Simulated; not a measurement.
Debugging a rigid scan of one bond length of AlBH4NSb, SMILES [BH]1[NH][SbH][AlH]1 (Python API).

Contents of `albh4nsb.xyz`:
```text
8

B    -0.85060    0.71810   -0.18960
N     0.58470    1.18120   -0.17530
Sb    1.77360   -0.51040   -0.08390
Al   -0.42970   -1.23880   -0.72770
H    -1.91220    1.35740   -0.17050
H     0.73730    1.74070    0.70540
H     1.45790   -0.73130    1.64000
H    -1.26870   -2.57410   -1.05420
```

The script, `scan_albh4nsb.py`:
```python
'''Potential curve of AlBH4NSb along one bond.'''

from dataclasses import dataclass

import dft as az
import numpy as np


@dataclass(frozen=True)
class Options:
    basis_set: str = 'def2-SVP'
    functional: str = 'HF'
    kmesh: tuple[int, ...] = (2, 2, 2)


cfg = Options()

geometry = az.Crystal.molecule_from_extxyz('albh4nsb.xyz')

symbols = [site.symbol for site in geometry.cartesian_sites]
start = np.array([site.position_ang for site in geometry.cartesian_sites])
axis = (start[7] - start[3]) / np.linalg.norm(start[7] - start[3])
moving = [7]
lengths, energies = [1.417, 1.482, 1.546, 1.61, 1.675, 1.739, 1.804, 1.9], []
for length in lengths:
    xyz = start.copy()
    xyz[moving] += (length - np.linalg.norm(start[7] - start[3])) * axis
    point = az.Crystal.molecule()
    for symbol, xyz in zip(symbols, xyz):
        point = point.atom(symbol, xyz.tolist())
    job = (
        point.calculation()
        .basis(gaussian=cfg.basis_set)  # atom-centred Gaussian functions
        .functional(cfg.functional)
        .kpoints(*cfg.kmesh)
    )
    report = job.run().report
    energies.append(report['free_energy_ev'])
    print(f'r = {length:6.3f} A  E = {energies[-1]:.5f} eV  <S^2> = {abs(report["mean_field"]["state"]["spin_squared"]):.3f}')

# quartic fit about the minimum
fit = np.polynomial.Polynomial.fit(lengths, np.array(energies) - min(energies), 4).convert()
roots = [r.real for r in fit.deriv().roots() if abs(r.imag) < 1e-9 and fit.deriv(2)(r.real) > 0]
r_e = min(roots, key=lambda r: abs(r - lengths[int(np.argmin(energies))]))
print(f'minimum of the fit at {r_e:.4f} A, force constant {fit.deriv(2)(r_e):.2f} eV/A^2')
```

Output of `python scan_albh4nsb.py`:
```text
Traceback (most recent call last):
  File "scan_albh4nsb.py", line 37, in <module>
    report = job.run().report
             ~~~~~~~^^
  ...
dft.RefusalError: invalid value for `basis.gaussian`: such a run doesn't read kpoints; remove what it names
```
(Library frames cut from the traceback.)

Find the fault and give the corrected script.

The fault: a molecule in a Gaussian basis takes no k-points. Mended:

```diff
--- before
+++ after
@@ -12,3 +12,2 @@
     functional: str = 'HF'
-    kmesh: tuple[int, ...] = (2, 2, 2)
 
@@ -34,3 +33,2 @@
         .functional(cfg.functional)
-        .kpoints(*cfg.kmesh)
     )
```

With that change:

`python scan_albh4nsb.py` gives:
```text
r =  1.417 A  E = -15304.28185 eV  <S^2> = 0.000
r =  1.482 A  E = -15304.44949 eV  <S^2> = 0.000
r =  1.546 A  E = -15304.52704 eV  <S^2> = 0.000
r =  1.610 A  E = -15304.53655 eV  <S^2> = 0.000
r =  1.675 A  E = -15304.49200 eV  <S^2> = 0.000
r =  1.739 A  E = -15304.40695 eV  <S^2> = 0.000
r =  1.804 A  E = -15304.28860 eV  <S^2> = 0.000
r =  1.900 A  E = -15304.07117 eV  <S^2> = 0.000
minimum of the fit at 1.5876 A, force constant 14.17 eV/A^2
```

Reading the output:
- Total energies depend on the basis set; only differences at equal settings carry meaning.
- The rest of the molecule is held rigid at a force-field or estimated start geometry, and the basis set is modest; single-reference methods fail as a bond breaks.
- def2 sets replace the cores of elements past krypton by effective core potentials.
- Hartree-Fock leaves correlation out, so bond, atomisation and ionisation energies come out well too low.
- The orbitals are restricted, so S² is zero by construction.
- The whole script took 17 s on 1 thread of Intel(R) Xeon(R) Platinum 8375C CPU @ 2.90GHz (Ice Lake), with other jobs on the host, peak memory 0.26 GiB.

(Lines on the test bed's own set-up are left out of the output.)
